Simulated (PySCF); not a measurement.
# C₆H₅NO: NMR shifts and electronic excitations in gas and solvents, part 2 of 2

PySCF 2.14.0. Atoms count from 0. Earlier steps stand in the parts before.

## (5) Ultraviolet spectrum: wB97X-D/def2-SVPD

What the job is given:

```
{"job": {"kind": "uv", "xc": "wB97X-D", "basis": "def2-SVPD", "dynamic": true, "nstates": 6, "ntriplets": 0}, "charge": 0, "multiplicity": 1}
C      1.581225     1.104550     1.923666
C      1.026466     0.359781     1.144308
C      0.388165    -0.530922     0.227505
C      0.950981    -1.713177    -0.140165
C      2.203927    -2.151886     0.347259
N      3.229705    -2.540111     0.730185
O     -0.801033    -0.205918    -0.292415
C     -1.402251     1.020936     0.059922
H      2.086651     1.754204     2.615587
H      0.410287    -2.348511    -0.845255
H     -2.353557     1.059186    -0.483978
H     -0.775921     1.876554    -0.238510
H     -1.597334     1.078076     1.142475
```

With the program's defaults for keys left out, this is: TDDFT wB97X-D/def2-SVPD, vertical, gas phase, core orbitals frozen in the response.

Standard output:

```text
coarse grid: 11768 points
cycle   1  E = -360.9311244782  dE =  1.370e+00  |g| = 7.068e-01  |ddm| = 1.106e+01
cycle   2  E = -360.8393775438  dE =  9.175e-02  |g| = 1.008e+00  |ddm| = 2.856e+00
cycle   3  E = -361.0482455689  dE = -2.089e-01  |g| = 1.272e-01  |ddm| = 1.505e+00
cycle   4  E = -361.0512342176  dE = -2.989e-03  |g| = 6.250e-02  |ddm| = 3.133e-01
cycle   5  E = -361.0520901107  dE = -8.559e-04  |g| = 1.399e-02  |ddm| = 1.853e-01
cycle   6  E = -361.0521323791  dE = -4.227e-05  |g| = 5.593e-03  |ddm| = 4.494e-02
cycle   7  E = -361.0521404676  dE = -8.089e-06  |g| = 1.303e-03  |ddm| = 1.575e-02
final grid: 116312 points
cycle   8  E = -361.1136966815  dE = -1.037e-04  |g| = 5.704e-03  |ddm| = 4.961e-01
cycle   9  E = -361.1136933584  dE =  3.323e-06  |g| = 7.207e-03  |ddm| = 2.743e-02
cycle  10  E = -361.1137042416  dE = -1.088e-05  |g| = 1.332e-03  |ddm| = 9.879e-03
cycle  11  E = -361.1137046109  dE = -3.694e-07  |g| = 5.520e-04  |ddm| = 3.358e-03
cycle  12  E = -361.1137046950  dE = -8.405e-08  |g| = 8.156e-05  |ddm| = 1.606e-03
cycle  13  E = -361.1137046981  dE = -3.121e-09  |g| = 3.671e-05  |ddm| = 3.493e-04
cycle  14  E = -361.1137046988  dE = -6.654e-10  |g| = 1.654e-05  |ddm| = 1.522e-04
converged SCF energy = -361.1137046988

Static polarisability (au): isotropic 84.124, principal 50.827 87.435 114.111

Singlet excitations
state   eV       nm        f      main configurations
  1   4.8591    255.2   0.39093   H->L 0.95
  2   5.4212    228.7   0.00003   H-1->L 0.88
  3   5.6822    218.2   0.00000   H->L+1 0.84
  4   6.2360    198.8   0.00033   H-3->L 0.82
  5   6.2615    198.0   0.06016   H-2->L 0.75, H-1->L+1 0.17
  6   6.4911    191.0   0.00008   H->L+3 0.38, H->L+2 0.16, H->L+5 0.15
```

It took 69 s on 1 thread of Arm Neoverse N1, shared host; peak memory 0.92 GiB.

Frontier orbitals and where they lie:

| orbital | eV | atoms |
| --- | --- | --- |
| HOMO−3 | -11.38 | N5 44 %, C4 35 %, C3 8 % |
| HOMO−2 | -11.22 | C1 33 %, C0 31 %, O6 18 % |
| HOMO−1 | -10.95 | C1 40 %, C0 40 %, N5 4 % |
| HOMO | -8.81 | C3 26 %, N5 16 %, O6 15 % |
| LUMO | -0.30 | C2 22 %, C3 17 %, C0 17 % |
| LUMO+1 | 1.59 | C0 31 %, C1 27 %, H8 9 % |
| LUMO+2 | 2.01 | C7 26 %, C0 18 %, H11 8 % |

With each of the 6 states as a Gaussian band of 0.4 eV half-width at 1/e, the curve within the window shown has maxima at 256 nm (ε 16,000), 198 nm (ε 2,400) L/(mol cm). Beyond the last state computed it falls off for lack of states. The curve at chosen wavelengths:

nm, ε (L/mol/cm) and a bar:
```
      183        426 
      187        977 #
      192       1859 ###
      196       2360 ####
      200       2415 ####
      205       1908 ###
      209       1319 ##
      213        820 #
      218        533 
      222        687 #
      226       1314 ##
      231       2974 #####
      235       5085 #########
      239       7757 ##############
      243      10638 ####################
      248      13779 ##########################
      252      15360 #############################
      256      15823 ##############################
      261      14853 ############################
      265      13133 #########################
      269      10956 #####################
      274       8114 ###############
      278       6049 ###########
      282       4321 ########
      287       2689 ####
      291       1769 ###
```

Further results of this job:

| property | computed |
| --- | --- |
| dipole moment (D) | 5.65 |
| polarisability (Å³) | 12.47 |
| HOMO–LUMO gap (eV) | 8.52 |
| −ε(HOMO) (eV) | 8.81 |
| C6 with itself (au) | 2543 |

## (6) Excited states and response: wB97X-D/def2-SVPD in methanol

Settings changed since step 5:

```diff
@@ -1,2 +1,2 @@
-{"job": {"kind": "uv", "xc": "wB97X-D", "basis": "def2-SVPD", "dynamic": true, "nstates": 6, "ntriplets": 0}, "charge": 0, "multiplicity": 1}
+{"job": {"kind": "uv", "xc": "wB97X-D", "basis": "def2-SVPD", "solvent": "methanol", "nstates": 6, "ntriplets": 0}, "charge": 0, "multiplicity": 1}
 C      1.581225     1.104550     1.923666
```

With the program's defaults for keys left out, this is: TDDFT wB97X-D/def2-SVPD, vertical, IEF-PCM methanol (non-equilibrium linear response), core orbitals frozen in the response.

Standard output:

```text
coarse grid: 11768 points
cycle   1  E = -360.9603687330  dE =  1.341e+00  |g| = 6.741e-01  |ddm| = 1.109e+01
cycle   2  E = -360.9103265620  dE =  5.004e-02  |g| = 8.775e-01  |ddm| = 2.622e+00
cycle   3  E = -361.0644452059  dE = -1.541e-01  |g| = 9.415e-02  |ddm| = 1.341e+00
cycle   4  E = -361.0661680162  dE = -1.723e-03  |g| = 4.703e-02  |ddm| = 2.791e-01
cycle   5  E = -361.0666645587  dE = -4.965e-04  |g| = 1.098e-02  |ddm| = 1.519e-01
cycle   6  E = -361.0666893996  dE = -2.484e-05  |g| = 4.382e-03  |ddm| = 3.582e-02
cycle   7  E = -361.0666940678  dE = -4.668e-06  |g| = 8.850e-04  |ddm| = 1.191e-02
final grid: 116312 points
cycle   8  E = -361.1280871397  dE = -1.060e-04  |g| = 5.992e-03  |ddm| = 4.919e-01
cycle   9  E = -361.1280850067  dE =  2.133e-06  |g| = 7.092e-03  |ddm| = 2.902e-02
cycle  10  E = -361.1280953434  dE = -1.034e-05  |g| = 1.110e-03  |ddm| = 9.518e-03
cycle  11  E = -361.1280956094  dE = -2.660e-07  |g| = 4.924e-04  |ddm| = 3.030e-03
cycle  12  E = -361.1280956765  dE = -6.710e-08  |g| = 7.354e-05  |ddm| = 1.505e-03
cycle  13  E = -361.1280956789  dE = -2.380e-09  |g| = 4.588e-05  |ddm| = 3.646e-04
cycle  14  E = -361.1280956796  dE = -7.003e-10  |g| = 1.703e-05  |ddm| = 1.586e-04
converged SCF energy = -361.1280956796

Static polarisability (au): isotropic 114.504, principal 68.977 118.565 155.970

Singlet excitations
state   eV       nm        f      main configurations
  1   4.7492    261.1   0.47235   H->L 0.96
  2   5.3279    232.7   0.00004   H-1->L 0.94
  3   5.7653    215.1   0.00002   H->L+1 0.87
  4   6.1612    201.2   0.08886   H-2->L 0.79, H-1->L+1 0.14
  5   6.3374    195.6   0.00005   H->L+3 0.45, H->L+2 0.34, H-2->L+1 0.08
  6   6.6827    185.5   0.00008   H-3->L 0.90
```

It took 58 s on 1 thread of Arm Neoverse N1, shared host; peak memory 0.99 GiB.

This run: HOMO -8.86 eV, LUMO -0.29 eV; lowest singlet 4.75 eV.

## (7) Ultraviolet spectrum: wB97X-D/def2-SVPD in tetrahydrofuran

Settings changed since step 6:

```diff
@@ -1,2 +1,2 @@
-{"job": {"kind": "uv", "xc": "wB97X-D", "basis": "def2-SVPD", "solvent": "methanol", "nstates": 6, "ntriplets": 0}, "charge": 0, "multiplicity": 1}
+{"job": {"kind": "uv", "xc": "wB97X-D", "basis": "def2-SVPD", "solvent": "tetrahydrofuran", "nstates": 6, "ntriplets": 0}, "charge": 0, "multiplicity": 1}
 C      1.581225     1.104550     1.923666
```

Level: TDDFT wB97X-D/def2-SVPD, vertical, IEF-PCM tetrahydrofuran (non-equilibrium linear response), core orbitals frozen in the response.

Standard output:

```text
coarse grid: 11768 points
cycle   1  E = -360.9563363419  dE =  1.345e+00  |g| = 6.783e-01  |ddm| = 1.108e+01
cycle   2  E = -360.9012427755  dE =  5.509e-02  |g| = 8.947e-01  |ddm| = 2.652e+00
cycle   3  E = -361.0619457646  dE = -1.607e-01  |g| = 9.802e-02  |ddm| = 1.361e+00
cycle   4  E = -361.0637953561  dE = -1.850e-03  |g| = 4.902e-02  |ddm| = 2.835e-01
cycle   5  E = -361.0643318476  dE = -5.365e-04  |g| = 1.138e-02  |ddm| = 1.562e-01
cycle   6  E = -361.0643586780  dE = -2.683e-05  |g| = 4.517e-03  |ddm| = 3.687e-02
cycle   7  E = -361.0643636791  dE = -5.001e-06  |g| = 8.811e-04  |ddm| = 1.224e-02
final grid: 116312 points
cycle   8  E = -361.1257833492  dE = -1.057e-04  |g| = 5.922e-03  |ddm| = 4.927e-01
cycle   9  E = -361.1257811090  dE =  2.240e-06  |g| = 7.059e-03  |ddm| = 2.857e-02
cycle  10  E = -361.1257913644  dE = -1.026e-05  |g| = 1.137e-03  |ddm| = 9.457e-03
cycle  11  E = -361.1257916409  dE = -2.766e-07  |g| = 5.004e-04  |ddm| = 3.047e-03
cycle  12  E = -361.1257917097  dE = -6.880e-08  |g| = 7.517e-05  |ddm| = 1.494e-03
cycle  13  E = -361.1257917122  dE = -2.455e-09  |g| = 4.686e-05  |ddm| = 3.587e-04
cycle  14  E = -361.1257917129  dE = -7.436e-10  |g| = 1.782e-05  |ddm| = 1.598e-04
converged SCF energy = -361.1257917129

Static polarisability (au): isotropic 108.677, principal 64.682 112.723 148.626

Singlet excitations
state   eV       nm        f      main configurations
  1   4.7263    262.3   0.48272   H->L 0.96
  2   5.3398    232.2   0.00004   H-1->L 0.94
  3   5.7635    215.1   0.00001   H->L+1 0.86
  4   6.1698    201.0   0.08990   H-2->L 0.79, H-1->L+1 0.14
  5   6.3483    195.3   0.00008   H->L+3 0.48, H->L+2 0.29
  6   6.6229    187.2   0.00007   H-3->L 0.89
```

Run time: 59 s. Hardware: 1 thread of Arm Neoverse N1, shared host; peak memory 0.99 GiB.

This run: HOMO -8.85 eV, LUMO -0.28 eV; lowest singlet 4.73 eV.

## (8) Side by side: NMR shifts

Shifts (ppm) of some atoms, chosen among heavy atoms and hydrogens apart, with basis size and wall time:

| run | C2 | C4 | C0 | H9 | H8 | N5 | O6 | functions | time |
| --- | --- | --- | --- | --- | --- | --- | --- | --- | --- |
| PBE0/pcSseg-1 in methanol | 165.9 | 127.1 | 107.2 | 5.33 | 4.45 | 309.4 | 149.2 | 161 | 34 s |
| PBE0/pcSseg-1 in tetrahydrofuran | 165.0 | 126.1 | 106.4 | 5.29 | 4.35 | 312.9 | 145.1 | 161 | 29 s |

The continuum's effect on the ground state:

| solvent | ε | polarisation energy (Eh) | μ (D) |
| --- | --- | --- | --- |
| tetrahydrofuran | 7.43 | -0.0143 | 7.19 |
| methanol | 32.61 | -0.0174 | 7.46 |

## (9) Run by run: electronic excitations

Excitations and ground-state properties, with basis size and wall time:

| run | lowest singlet (eV) | brightest (eV) | f | gap (eV) | α (Å³) | μ (D) | functions | time |
| --- | --- | --- | --- | --- | --- | --- | --- | --- |
| wB97X-D/def2-SVPD | 4.86 | 4.86 | 0.391 | 8.52 | 12.47 | 5.65 | 203 | 69 s |
| wB97X-D/def2-SVPD in methanol | 4.75 | 4.75 | 0.472 | 8.57 | 16.97 | 7.46 | 203 | 58 s |
| wB97X-D/def2-SVPD in tetrahydrofuran | 4.73 | 4.73 | 0.483 | 8.57 | 16.10 | 7.17 | 203 | 59 s |

The continuum's effect on the ground state:

| solvent | ε | polarisation energy (Eh) | μ (D) |
| --- | --- | --- | --- |
| tetrahydrofuran | 7.43 | -0.0144 | 7.17 |
| methanol | 32.61 | -0.0177 | 7.46 |

## (10) Results

What follows sums up all 2 parts.

| quantity | value |
| --- | --- |
| point group | Cs |
| rotational constants (main isotopes) | 3.85, 1.41, 1.04 GHz |
| ¹³C shifts against TMS (PBE0/pcSseg-1, methanol) | 165.9, 127.1, 107.2, 88.0, 75.8, 59.0 ppm |
| ¹H shifts against TMS (PBE0/pcSseg-1, methanol, means over atoms taken as alike) | 5.33, 4.45, 3.98 ppm |
| ¹⁵N shifts against NH3 (PBE0/pcSseg-1, methanol) | 309.4 ppm |
| ¹⁷O shifts against H2O (PBE0/pcSseg-1, methanol) | 149.2 ppm |
| lowest singlet (wB97X-D/def2-SVPD) | 4.86 eV (255 nm), f = 0.391 |
| range of the shift of O6 | 145.1 to 149.2 ppm |
| range of the lowest singlet | 4.73 to 4.86 eV |

In words: The optimisation took 8 steps and gained 0.131 eV; among the close pairs (by a distance rule), C3–C4 changed most, from 1.364 to 1.414 Å. No frequency check was run at this level, so the end point may be a saddle. The most deshielded carbon is C2 (alkene carbon bearing oxygen), at 165.9 ppm: an sp2 carbon further deshielded by the attached heteroatom. H9 (hydrogen on a β carbon of an enol-ether or enamine type C=C) lies farthest downfield among hydrogen, at 5.33 ppm; a vinylic proton, deshielded by the sp2 carbon and the C=C anisotropy. At PBE0/pcSseg-1: Shielding is most anisotropic at N5 (span 417 ppm, paramagnetic term -383 ppm). The first singlet state (HOMO→LUMO 0.95) lies at 4.86 eV and is bright. Across the 2 runs the shift of O6 moves most, between 145.1 (PBE0/pcSseg-1 in tetrahydrofuran) and 149.2 ppm (PBE0/pcSseg-1 in methanol). The continuum holds electrostatics alone: no hydrogen bonds to the solvent, and the gas-phase geometry is kept. The lowest singlet runs from 4.73 eV (wB97X-D/def2-SVPD in tetrahydrofuran) to 4.86 eV (wB97X-D/def2-SVPD), while the orbital gap spans 8.52 to 8.57 eV. 
